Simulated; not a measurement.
# MnO3: a trial structure relaxed, part 3 of 4

Aim: relax MnO3 from this start, BiF3 (D0_3) type (Fm-3m, No. 225), and see where it ends.

DFT PBE, scalar-relativistic, plane waves, PAW. The steps go on from the part before.

### 4 Relaxing cell and atoms (candidate A)

Input file input.yaml:

```yaml
crystal:
  lattice:
    - [0.0, 2.5737177928, 2.5737177928]
    - [2.5737177928, 0.0, 2.5737177928]
    - [2.5737177928, 2.5737177928, 0.0]
  atoms:
    - { symbol: Mn, position: [0.0, 0.0, 0.0], spin: 3.74 }
    - { symbol: O, position: [0.5, 0.5, 0.5], spin: -0.96 }
    - { symbol: O, position: [0.25, 0.25, 0.25], spin: -0.96 }
    - { symbol: O, position: [0.75, 0.75, 0.75], spin: -0.96 }
basis:
  ecutwfc: 420
kpoints:
  mp_grid: { grid: [16, 16, 16] }
hamiltonian:
  xc: pbe
scf:
  occupations: { method: gaussian, width: 0.1 }
output:
  forces: true
  stress: true
  eigenvalues: true
  populations: true
magnetization:
  spin_polarized: true
relax:
  adjacent_minimum: "off"
  f_tol: 0.01
  max_steps: 80
  cell: { stress_tol: 0.05 }
```

Launch:

```console
> dft run input.yaml --threads 1 --pin off --max-ram 2560MiB --backend cpu --events-out ev --progress --plain --runs-dir out
```

What it wrote:

```text
Warning: RAYON_NUM_THREADS=1 ignored (pool sized by the plan → 1); use --threads N
Engine: dft, aarch64-unknown-linux-gnu
Pseudopotentials: kind: paw
Pseudopotential: Mn, paw, valence charge 15, recommended cutoff 420 eV (normal), Mn.paw
Pseudopotential: O, paw, valence charge 6, recommended cutoff 420 eV (normal), O.paw
Functional definition: PBE
  parameter kappa = 0.804
  parameter beta = 0.06672455060314922
  exchange = pbe_x(kappa = kappa, mu = beta*pi^2/3)
  correlation = pbe_c(beta = beta)
Crystal: 4 atoms, lattice volume = 34.097 Å³
Basis set: ecut = 420 eV, 645 PW (Γ), exchange–correlation on 50×50×50 points (8 copies of the dense FFT grid, shifted against one another)
Bands: 24, of which v1, the nominal top of the filled ones, is band 17 counted from 1 (16 counted from 0)
Symmetry: 48 space group operations
Space group: Fm-3m (ITA 225), of the structure as read, at distance tolerance 3.2e-5 Å
Magnetic group: BNS 225.116 (UNI 1618), of the structure as read, at distance tolerance 3.2e-5 Å
k-points: 145 of 4096
Non-local potential: Mn, projectors of the file, l = 0: 3, l = 1: 2, l = 2: 3, l = 3: 1
Non-local potential: O, projectors of the file, l = 0: 2, l = 1: 2, l = 2: 1
PAW form: soft (Blöchl's): semilocal exchange-correlation on the pseudo side does not see the compensation charge
PAW one-centre angular grid: Mn, 590 points (default); XC on 64 Gauss nodes
PAW one-centre angular grid: O, 110 points (default); XC on 64 Gauss nodes
Initial density: superposition of atomic densities (chi_scale 0.1, normalization cell, long waves kept (reshape's long-wave potential 0.00 eV rms))
Starting moments: Σ|m| = 6.62 μB on 4 of 4 sites
Initial wavefunctions: pseudopotential atomic-orbital guess
Functional: x = pbe(κ = 0.804, μ = 0.2195149727645171), c = pbe(β = 0.06672455060314922)
SCF iter   1: F=—  HF=-5594.763899 eV  |F-HF|=—  |Δ(HF+E_count)|=         —  Δρ=1.58e-1 (↑1.58e-1 ↓1.07e-1)  dr2=2.39e1  dr2_m=3.38e-1  M=1.038 μB ∫|m|=5.985 μB  β_m=0.30  ethr=3.10e-3  ⟨swp⟩=4.3  Hψ=26150  notcnv=0
Mixer restart at iter 1: flushing history
preconditioner: auto → Kerker (q_TF=auto, 2.713 Å⁻¹)  [metal: Δε(μ)=0.003 eV  Ē_g=11.994 eV  σ=0.100 eV  W_gap=0.01  n_scr=14 (ndim 8)  ℏωp=31.8 eV  f_vac=0.000  D(μ)=2.03/eV (n_scr^D=14)]
spin=Collinear: Kerker preconditioning applied to the charge; magnetization (m = ρ↑ − ρ↓) channel mixes plain (no charge-response kernel on spin).
SCF iter   2: F=—  HF=-5592.646147 eV  |F-HF|=—  |Δ(HF+E_count)|=    2.12e0  Δρ=6.32e-2 (↑6.32e-2 ↓4.05e-2)  dr2=4.41e0  dr2_m=1.63e-1  M=1.001 μB ∫|m|=6.105 μB  β_m=0.38  ethr=3.10e-3  ⟨swp⟩=3.0  Hψ=16444  notcnv=0  defer=713
SCF iter   3: F=—  HF=-5592.237630 eV  |F-HF|=—  |Δ(HF+E_count)|=   4.09e-1  Δρ=2.43e-2 (↑2.43e-2 ↓2.32e-2)  dr2=3.34e-1  dr2_m=8.57e-2  M=1.000 μB ∫|m|=6.117 μB  β_m=0.65  ethr=3.10e-3  ⟨swp⟩=2.4  Hψ=12804  notcnv=0  defer=713
SCF iter   4: F=—  HF=-5592.944183 eV  |F-HF|=—  |Δ(HF+E_count)|=   7.07e-1  Δρ=1.96e-2 (↑1.87e-2 ↓1.96e-2)  dr2=3.49e-1  dr2_m=1.30e-2  M=1.000 μB ∫|m|=6.132 μB  β_m=0.83  ethr=1.01e-3  ⟨swp⟩=3.1  Hψ=13797  notcnv=0  defer=719
SCF iter   5: F=—  HF=-5593.087544 eV  |F-HF|=—  |Δ(HF+E_count)|=   1.43e-1  Δρ=7.82e-3 (↑4.27e-3 ↓7.82e-3)  dr2=1.36e-2  dr2_m=9.82e-3  M=1.000 μB ∫|m|=6.227 μB  β_m=0.91  ethr=1.01e-3  ⟨swp⟩=2.3  Hψ=11073  notcnv=0  defer=720
SCF iter   6: F=—  HF=-5593.095733 eV  |F-HF|=—  |Δ(HF+E_count)|=         —  Δρ=5.25e-3 (↑5.25e-3 ↓1.20e-3)  dr2=5.34e-3  dr2_m=2.81e-3  M=1.000 μB ∫|m|=6.365 μB  β_m=0.91  ethr=4.12e-5  ⟨swp⟩=2.0  Hψ=12731  notcnv=0  defer=733
Mixer restart at iter 6: flushing history
SCF iter   7: F=—  HF=-5593.097218 eV  |F-HF|=—  |Δ(HF+E_count)|=   1.49e-3  Δρ=1.34e-3 (↑1.34e-3 ↓7.16e-4)  dr2=3.39e-4  dr2_m=1.39e-4  M=1.000 μB ∫|m|=6.357 μB  β_m=0.83  ethr=1.62e-5  ⟨swp⟩=2.0  Hψ=12716  notcnv=0  defer=720
SCF iter   8: F=—  HF=-5593.097009 eV  |F-HF|=—  |Δ(HF+E_count)|=   2.09e-4  Δρ=9.06e-4 (↑9.06e-4 ↓2.27e-4)  dr2=3.00e-4  dr2_m=7.14e-5  M=1.000 μB ∫|m|=6.368 μB  β_m=0.80  ethr=1.03e-6  ⟨swp⟩=2.0  Hψ=12375  notcnv=0  defer=725
SCF iter   9: F=—  HF=-5593.096938 eV  |F-HF|=—  |Δ(HF+E_count)|=   7.12e-5  Δρ=2.18e-4 (↑2.18e-4 ↓1.22e-4)  dr2=1.90e-5  dr2_m=1.76e-6  M=1.000 μB ∫|m|=6.363 μB  β_m=0.78  ethr=9.10e-7  ⟨swp⟩=1.5  Hψ=8124  notcnv=0  defer=723
SCF iter  10: F=—  HF=-5593.097024 eV  |F-HF|=—  |Δ(HF+E_count)|=   8.63e-5  Δρ=1.63e-4 (↑1.63e-4 ↓9.02e-5)  dr2=1.65e-5  dr2_m=7.82e-7  M=1.000 μB ∫|m|=6.364 μB  β_m=0.89  ethr=5.76e-8  ⟨swp⟩=2.1  Hψ=8971  notcnv=0  defer=723
SCF iter  11: F=—  HF=-5593.097026 eV  |F-HF|=—  |Δ(HF+E_count)|=   1.76e-6  Δρ=3.17e-5 (↑3.17e-5 ↓2.13e-5)  dr2=6.33e-7  dr2_m=3.36e-8  M=1.000 μB ∫|m|=6.365 μB  β_m=0.87  ethr=5.01e-8  ⟨swp⟩=1.6  Hψ=8096  notcnv=0  defer=723
SCF iter  12: F=—  HF=-5593.097026 eV  |F-HF|=—  |Δ(HF+E_count)|=   1.46e-7  Δρ=7.28e-6 (↑7.28e-6 ↓4.16e-6)  dr2=2.51e-8  dr2_m=3.99e-9  M=1.000 μB ∫|m|=6.365 μB  β_m=0.93  ethr=1.92e-9  ⟨swp⟩=2.7  Hψ=10482  notcnv=0  defer=723
SCF iter  13: F=-5593.097026 eV  HF=-5593.097026 eV  |F-HF|=2.51e-8  |Δ(HF+E_count)|=   1.74e-9  Δρ=7.10e-6 (↑7.10e-6 ↓2.34e-6)  dr2=2.81e-8  dr2_m=2.33e-9  M=1.000 μB ∫|m|=6.365 μB  ethr=7.60e-11  ⟨swp⟩=7.0  Hψ=29572  notcnv=0
SCF 1 converged in 13 iterations: F = -5593.097026 eV  dr2 = 2.81e-8
relax step   1: F+E_penalty+E_count = -5593.09702569 eV  Δ(F+E_penalty+E_count) = +0.000e0 eV  max|allowed force component| = 2.197e-17 eV/Å  Δτ_max = 0.0000 Å  P = -0.168 GPa  Ω = 34.097 Å³  (13 SCF iters, dr2 threshold 1.00e-7 eV, accepted)
Crystal: 4 atoms, lattice volume = 34.076 Å³
Initial density: handed on by an earlier stage of this run
Starting moments: Σ|m| = 6.62 μB on 4 of 4 sites; this step starts from the density that it was given
Initial wavefunctions: those handed on with the density
iter 1 solved again at ethr=2.21e-9 eV; its pass at ethr=3.10e-3 eV (dr2=7.29e-7 eV) is discarded
SCF iter   1: F=—  HF=-5593.097176 eV  |F-HF|=—  |Δ(HF+E_count)|=         —  Δρ=1.36e-4 (↑1.36e-4 ↓9.00e-5)  dr2=6.95e-7  dr2_m=3.81e-6  M=1.000 μB ∫|m|=6.362 μB  β_m=0.65  ethr=2.21e-9  ⟨swp⟩=2.0  Hψ=30897  notcnv=0
preconditioner: auto → none  [metal: Δε(μ)=0.003 eV  Ē_g=12.694 eV  σ=0.100 eV  W_gap=0.02  n_scr=8 (ndim 8)  ℏωp=31.8 eV  f_vac=0.000  D(μ)=2.03/eV (n_scr^D=14)]
SCF iter   2: F=—  HF=-5593.097176 eV  |F-HF|=—  |Δ(HF+E_count)|=   1.40e-7  Δρ=4.52e-5 (↑1.74e-5 ↓4.52e-5)  dr2=3.47e-7  dr2_m=2.90e-7  M=1.000 μB ∫|m|=6.362 μB  β_m=0.55  ethr=2.11e-9  ⟨swp⟩=2.1  Hψ=11281  notcnv=0
SCF iter   3: F=—  HF=-5593.097177 eV  |F-HF|=—  |Δ(HF+E_count)|=   3.77e-7  Δρ=3.95e-5 (↑3.95e-5 ↓1.47e-5)  dr2=1.56e-7  dr2_m=2.21e-7  M=1.000 μB ∫|m|=6.362 μB  β_m=0.51  ethr=1.05e-9  ⟨swp⟩=2.0  Hψ=11722  notcnv=0
SCF iter   4: F=—  HF=-5593.097177 eV  |F-HF|=—  |Δ(HF+E_count)|=   2.53e-8  Δρ=5.76e-6 (↑5.76e-6 ↓3.68e-6)  dr2=1.33e-8  dr2_m=3.38e-9  M=1.000 μB ∫|m|=6.362 μB  β_m=0.61  ethr=4.72e-10  ⟨swp⟩=2.1  Hψ=11073  notcnv=0
SCF iter   5: F=—  HF=-5593.097177 eV  |F-HF|=—  |Δ(HF+E_count)|=   2.36e-8  Δρ=2.76e-6 (↑1.57e-6 ↓2.76e-6)  dr2=5.11e-9  dr2_m=3.39e-10  M=1.000 μB ∫|m|=6.362 μB  β_m=0.67  ethr=4.04e-11  ⟨swp⟩=2.5  Hψ=10921  notcnv=0
SCF iter   6: F=—  HF=-5593.097177 eV  |F-HF|=—  |Δ(HF+E_count)|=   1.19e-8  Δρ=1.27e-6 (↑1.27e-6 ↓9.38e-7)  dr2=1.73e-9  dr2_m=2.36e-11  M=1.000 μB ∫|m|=6.362 μB  β_m=0.64  ethr=1.55e-11  ⟨swp⟩=2.2  Hψ=10409  notcnv=0
SCF iter   7: F=-5593.097177 eV  HF=-5593.097177 eV  |F-HF|=8.14e-9  |Δ(HF+E_count)|=   3.52e-9  Δρ=3.00e-6 (↑3.00e-6 ↓1.82e-6)  dr2=8.80e-9  dr2_m=1.31e-10  M=1.000 μB ∫|m|=6.362 μB  ethr=5.23e-12  ⟨swp⟩=1.0  Hψ=18380  notcnv=0
SCF 2 converged in 7 iterations: F = -5593.097177 eV  dr2 = 8.80e-9
relax step   2: F+E_penalty+E_count = -5593.09717657 eV  Δ(F+E_penalty+E_count) = -1.509e-4 eV  max|allowed force component| = 4.742e-17 eV/Å  Δτ_max = 0.0000 Å  P = -0.074 GPa  Ω = 34.076 Å³  energy of the carried Pulay correction = +1.355e-4 eV  (7 SCF iters, dr2 threshold 7.09e-8 eV, accepted)
Crystal: 4 atoms, lattice volume = 34.060 Å³
iter 1 solved again at ethr=1.31e-9 eV; its pass at ethr=3.10e-3 eV (dr2=4.31e-7 eV) is discarded
SCF iter   1: F=—  HF=-5593.097287 eV  |F-HF|=—  |Δ(HF+E_count)|=         —  Δρ=1.06e-4 (↑1.06e-4 ↓7.13e-5)  dr2=4.06e-7  dr2_m=2.35e-6  M=1.000 μB ∫|m|=6.359 μB  β_m=0.65  ethr=1.31e-9  ⟨swp⟩=2.0  Hψ=31092  notcnv=0
preconditioner: auto → none  [metal: Δε(μ)=0.003 eV  Ē_g=12.698 eV  σ=0.100 eV  W_gap=0.02  n_scr=8 (ndim 8)  ℏωp=31.8 eV  f_vac=0.000  D(μ)=2.03/eV (n_scr^D=14)]
SCF iter   2: F=—  HF=-5593.097287 eV  |F-HF|=—  |Δ(HF+E_count)|=   8.97e-8  Δρ=3.56e-5 (↑1.45e-5 ↓3.56e-5)  dr2=2.03e-7  dr2_m=1.88e-7  M=1.000 μB ∫|m|=6.359 μB  β_m=0.56  ethr=1.23e-9  ⟨swp⟩=2.2  Hψ=11219  notcnv=0
SCF iter   3: F=—  HF=-5593.097287 eV  |F-HF|=—  |Δ(HF+E_count)|=   2.47e-7  Δρ=3.09e-5 (↑3.09e-5 ↓1.12e-5)  dr2=9.77e-8  dr2_m=1.32e-7  M=1.000 μB ∫|m|=6.359 μB  β_m=0.51  ethr=6.16e-10  ⟨swp⟩=2.0  Hψ=11705  notcnv=0
SCF iter   4: F=—  HF=-5593.097287 eV  |F-HF|=—  |Δ(HF+E_count)|=   1.90e-8  Δρ=4.55e-6 (↑4.55e-6 ↓2.78e-6)  dr2=8.61e-9  dr2_m=1.92e-9  M=1.000 μB ∫|m|=6.359 μB  β_m=0.60  ethr=2.96e-10  ⟨swp⟩=2.1  Hψ=11004  notcnv=0
SCF iter   5: F=—  HF=-5593.097287 eV  |F-HF|=—  |Δ(HF+E_count)|=   1.48e-8  Δρ=2.11e-6 (↑1.41e-6 ↓2.11e-6)  dr2=3.33e-9  dr2_m=2.09e-10  M=1.000 μB ∫|m|=6.359 μB  β_m=0.68  ethr=2.61e-11  ⟨swp⟩=2.5  Hψ=10638  notcnv=0
SCF iter   6: F=—  HF=-5593.097287 eV  |F-HF|=—  |Δ(HF+E_count)|=   8.25e-9  Δρ=1.01e-6 (↑1.01e-6 ↓7.81e-7)  dr2=1.13e-9  dr2_m=1.35e-11  M=1.000 μB ∫|m|=6.359 μB  β_m=0.64  ethr=1.01e-11  ⟨swp⟩=2.2  Hψ=10699  notcnv=0
SCF iter   7: F=-5593.097287 eV  HF=-5593.097287 eV  |F-HF|=4.57e-9  |Δ(HF+E_count)|=   2.13e-9  Δρ=2.25e-6 (↑2.25e-6 ↓1.35e-6)  dr2=4.93e-9  dr2_m=7.50e-11  M=1.000 μB ∫|m|=6.359 μB  ethr=3.41e-12  ⟨swp⟩=1.2  Hψ=18385  notcnv=0
SCF 3 converged in 7 iterations: F = -5593.097287 eV  dr2 = 4.93e-9
relax step   3: F+E_penalty+E_count = -5593.09728721 eV  Δ(F+E_penalty+E_count) = -1.106e-4 eV  max|allowed force component| = 2.241e-17 eV/Å  Δτ_max = 0.0000 Å  P = -0.001 GPa  Ω = 34.060 Å³  energy of the carried Pulay correction = +2.423e-4 eV  (7 SCF iters, dr2 threshold 1.38e-8 eV, accepted)
Initial wavefunctions: pseudopotential atomic-orbital guess (no wavefunctions were taken with the density)
iter 1 solved again at ethr=1.57e-9 eV; its pass at ethr=3.10e-3 eV (dr2=5.18e-7 eV) is discarded
SCF iter   1: F=—  HF=-5593.097036 eV  |F-HF|=—  |Δ(HF+E_count)|=         —  Δρ=8.64e-6 (↑5.25e-6 ↓8.64e-6)  dr2=1.99e-8  dr2_m=1.36e-9  M=1.000 μB ∫|m|=6.359 μB  β_m=0.65  ethr=1.57e-9  ⟨swp⟩=3.2  Hψ=46342  notcnv=0
SCF iter   2: F=—  HF=-5593.097036 eV  |F-HF|=—  |Δ(HF+E_count)|=   2.51e-9  Δρ=6.18e-6 (↑6.18e-6 ↓3.49e-6)  dr2=2.04e-8  dr2_m=1.65e-9  M=1.000 μB ∫|m|=6.359 μB  β_m=0.37  ethr=6.02e-11  ⟨swp⟩=2.0  Hψ=11104  notcnv=0
SCF iter   3: F=—  HF=-5593.097036 eV  |F-HF|=—  |Δ(HF+E_count)|=   4.64e-9  Δρ=2.58e-6 (↑1.78e-6 ↓2.58e-6)  dr2=1.10e-9  dr2_m=1.95e-10  M=1.000 μB ∫|m|=6.359 μB  β_m=0.53  ethr=6.02e-11  ⟨swp⟩=2.5  Hψ=10563  notcnv=0
SCF iter   4: F=—  HF=-5593.097036 eV  |F-HF|=—  |Δ(HF+E_count)|=   1.07e-8  Δρ=8.06e-7 (↑6.00e-7 ↓8.06e-7)  dr2=3.59e-10  dr2_m=1.01e-11  M=1.000 μB ∫|m|=6.359 μB  β_m=0.59  ethr=3.33e-12  ⟨swp⟩=2.2  Hψ=9894  notcnv=0
SCF iter   5: F=—  HF=-5593.097036 eV  |F-HF|=—  |Δ(HF+E_count)|=   1.15e-9  Δρ=4.11e-7 (↑4.11e-7 ↓2.89e-7)  dr2=2.07e-11  dr2_m=3.23e-11  M=1.000 μB ∫|m|=6.359 μB  β_m=0.76  ethr=1.09e-12  ⟨swp⟩=2.2  Hψ=10771  notcnv=0
SCF iter   6: F=—  HF=-5593.097036 eV  |F-HF|=—  |Δ(HF+E_count)|=  3.37e-11  Δρ=2.29e-7 (↑2.29e-7 ↓2.09e-7)  dr2=3.93e-11  dr2_m=3.78e-12  M=1.000 μB ∫|m|=6.359 μB  β_m=0.59  ethr=1.00e-12  ⟨swp⟩=1.6  Hψ=7525  notcnv=0
SCF iter   7: F=-5593.097036 eV  HF=-5593.097036 eV  |F-HF|=3.18e-11  |Δ(HF+E_count)|=  4.55e-12  Δρ=1.74e-7 (↑1.74e-7 ↓1.26e-7)  dr2=3.15e-11  dr2_m=3.40e-13  M=1.000 μB ∫|m|=6.359 μB  ethr=1.00e-12  ⟨swp⟩=2.6  Hψ=20272  notcnv=0
SCF 4 converged in 7 iterations: F = -5593.097036 eV  dr2 = 3.15e-11
relax step   4: F+E_penalty+E_count = -5593.09703649 eV  Δ(F+E_penalty+E_count) = +2.507e-4 eV  max|allowed force component| = 2.342e-17 eV/Å  Δτ_max = 0.0000 Å  P = -0.014 GPa  Ω = 34.060 Å³  stress off target by 1.44e-2 GPa  SCF on the basis re-selected at this cell (its energy is not comparable with the rows above)  (7 SCF iters)
basis re-selected at this cell: Δ(F+E_penalty+E_count) = +2.507e-4 eV, ΔP = -0.013 GPa vs the last step (what re-selecting the basis moved, of the pressure what is left beyond the Pulay correction that the steps carried, after the strain that the cell walked since its last selection, with what the two solves' SCF thresholds leave and, on support functions, any second-order correction that the steps lacked; it is no measure of the basis error at this ecutwfc). This SCF's stress stands 1.44e-2 GPa from its target on what of the cell is left free (relax.cell.stress_tol is 5.00e-2 GPa) and its largest allowed force component is 2.34e-17 eV/Å (relax.f_tol is 1.00e-2 eV/Å): within both
SCF converged after 7 iterations
Magnetization: 1.0000 μB (17.0000 up, 16.0000 down)
Absolute magnetization: 6.3588 μB (∫|ρ↑−ρ↓|, with the PAW one-centre terms)
Spin contamination: 2.2717 ħ² per cell (⟨S²⟩ above its minimum at these occupations)
Per-site moments (μB) at R_I (Å): [(3.387208674317751, 0.9190968647347619), (-1.3153640452405957, 0.9190968647347619), (-0.6534489956092796, 0.9190968647347619), (-0.6534489956092792, 0.9190968647347622)]
Free energy (F): -5593.097036 eV
Harris-Foulkes:  -5593.097036 eV  (|F-HF|=3.18e-11)
Internal energy: -5593.086882 eV  (E = F + TS)
E sigma→0 (E₀):  -5593.091959 eV
Entropy (-TS):   -0.010154 eV (-2.539 meV/atom)
Fermi energy:    10.822725 eV
--- Per-component energies (eV) ---
  E_band       = -260.448350
  E_kinetic    = 810.897640
  E_local      = -2576.121861  (includes V_loc(G=0)·N_el)
  E_nonlocal   = 391.223462
  E_hartree    = 968.566779
  E_xc         = -329.436276
  E_vxc        = -420.561504  (∫ρ·V_xc dr)
  E_paw        = -1772.183624  (= ΣΔE_a)
  E_vpaw       = -403.026636  (= ΣTr[D̂ρ^β])
  E_aug_tail   = 0.006787  (compensation charges beyond the density's cutoff)
  E_ewald      = -3086.039789
  E_smearing   = -0.010154  (= −TS)
  E_closure    = -0.000000  (closes the sum)
  Σ components = -5593.097036   (vs F -5593.097036, Δ=0.00e0)
--- Forces (eV/Å), atoms counted from 1 ---
  atom   1  Mn    -0.00000000     0.00000000    -0.00000000
  atom   2  O      0.00000000    -0.00000000     0.00000000
  atom   3  O      0.00000000     0.00000000    -0.00000000
  atom   4  O      0.00000000     0.00000000     0.00000000
  max |Σ_I F_I| component: 3.70e-17 eV/Å
--- Stress (GPa, compression-positive) ---
       -0.014407      -0.000000      -0.000000
       -0.000000      -0.014407      -0.000000
       -0.000000      -0.000000      -0.014407
  P = ⅓ Tr σ = -0.0144 GPa (-0.144 kbar)
--- Band table (eV; the first three rows and the last of 290) ---
  k-point 0 ↑: bands = ["-71.0021", "-39.6768", "-39.6768", "-39.6768", "-9.1675", "-4.9406", "-3.2604", "5.4377", "5.4377", "5.4377", "8.0843", "8.0843", "8.2392", "8.2392", "8.2392", "11.0911", "11.0911", "11.0911", "11.3783", "11.3783", "11.3783", "18.0155", "25.1618", "25.1618"]
  k-point 1 ↑: bands = ["-71.0021", "-39.6772", "-39.6768", "-39.6768", "-9.1270", "-4.9741", "-3.2999", "5.4467", "5.4467", "5.4467", "7.8114", "7.8114", "8.3955", "8.5313", "8.5313", "10.5567", "10.9117", "10.9117", "11.5409", "11.5409", "11.7216", "18.1665", "25.0299", "25.0299"]
  k-point 2 ↑: bands = ["-71.0020", "-39.6784", "-39.6770", "-39.6770", "-9.0070", "-5.0722", "-3.4147", "5.4674", "5.4674", "5.5077", "7.5276", "7.5276", "8.8114", "8.8735", "8.8735", "9.8060", "10.6256", "10.6256", "11.7813", "11.7813", "11.9452", "18.5692", "24.7690", "24.7690"]
  k-point 144 ↓: bands = ["-66.9488", "-35.7154", "-35.7154", "-35.7105", "-7.8578", "-7.4222", "-7.4222", "3.4005", "5.5561", "5.5561", "6.3568", "8.5455", "9.3349", "9.5011", "9.5011", "9.5173", "12.5593", "12.7005", "12.7620", "12.7620", "13.1101", "20.8746", "25.6040", "25.6040"]
--- Relaxed structure (3 steps of the walk, 3 accepted, 1 SCFs on fresh bases) ---
  F+E_penalty+E_count = -5593.09703649 eV   max|allowed force component| = 2.342e-17 eV/Å   (the final SCF, on the basis selected at the relaxed cell)
  cell:  # Å, volume = 34.0604 Å³
    - [-2.1496100763778268e-35, 2.572803986744029, 2.572803986744029]
    - [2.572803986744029, 5.1749872209095836e-36, 2.572803986744029]
    - [2.572803986744029, 2.572803986744029, -2.9059543625107666e-35]
  atoms:
    - { symbol: Mn, position: [8.074987934060973e-36, 1.0084600315840855e-35, -5.40768422733495e-36] }
    - { symbol: O, position: [0.49999999999999994, 0.49999999999999994, 0.49999999999999994] }
    - { symbol: O, position: [0.24999999999999997, 0.24999999999999997, 0.24999999999999997] }
    - { symbol: O, position: [0.7499999999999999, 0.7499999999999999, 0.7499999999999999] }
--- Löwdin populations: 4 sites ---
  site symbol       q [e]    m [muB]
     0     Mn     13.5739     3.6836
     1      O      6.2801    -1.3711
     2      O      6.5149    -0.6733
     3      O      6.5149    -0.6733
  spilling = 0.003521 (of n_electrons = 33.000000)
```

Run time: 62 s. Hardware: 1 thread of Arm Neoverse V1, shared host; peak memory 0.46 GiB.

Relaxation path:

| step | E - E(step 1) (eV/cell) | largest force component (eV/Å) | pressure (GPa) | volume (Å³) |
| --- | --- | --- | --- | --- |
| 1 | 0.0000 | 0.0000 | -0.17 | 34.10 |
| 2 | -0.0002 | 0.0000 | -0.07 | 34.08 |
| 3 | -0.0003 | 0.0000 | 0.00 | 34.06 |
| 4 | 0.0000 | 0.0000 | -0.01 | 34.06 |

Step 1 is the start. Step 4 repeats the geometry before it on a plane-wave basis chosen anew for that cell, so its energy need not be comparable with the rows above.

Lengths and angles in the start's conventional setting:

|  | before | after | change |
| --- | --- | --- | --- |
| a (Å) | 5.147 | 5.146 | 0.0 % |
| b (Å) | 5.147 | 5.146 | 0.0 % |
| c (Å) | 5.147 | 5.146 | 0.0 % |
| volume (Å³/atom) | 8.52 | 8.52 | -0.1 % |
| shortest distance (Å) | 2.229 | 2.228 | 0.0 % |
| space group (0.01 Å) | Fm-3m | Fm-3m | same |

Forces and stress were held to the start's 48 operations: a distortion of lower symmetry was not tested.

Site by site:

| atom | moment in the atom's sphere (μB) | Löwdin electrons |
| --- | --- | --- |
| Mn1 | 3.39 | 13.57 |
| O2 | -1.32 | 6.28 |
| O3 | -0.65 | 6.51 |
| O4 | -0.65 | 6.51 |

[end of part 3 of 4]
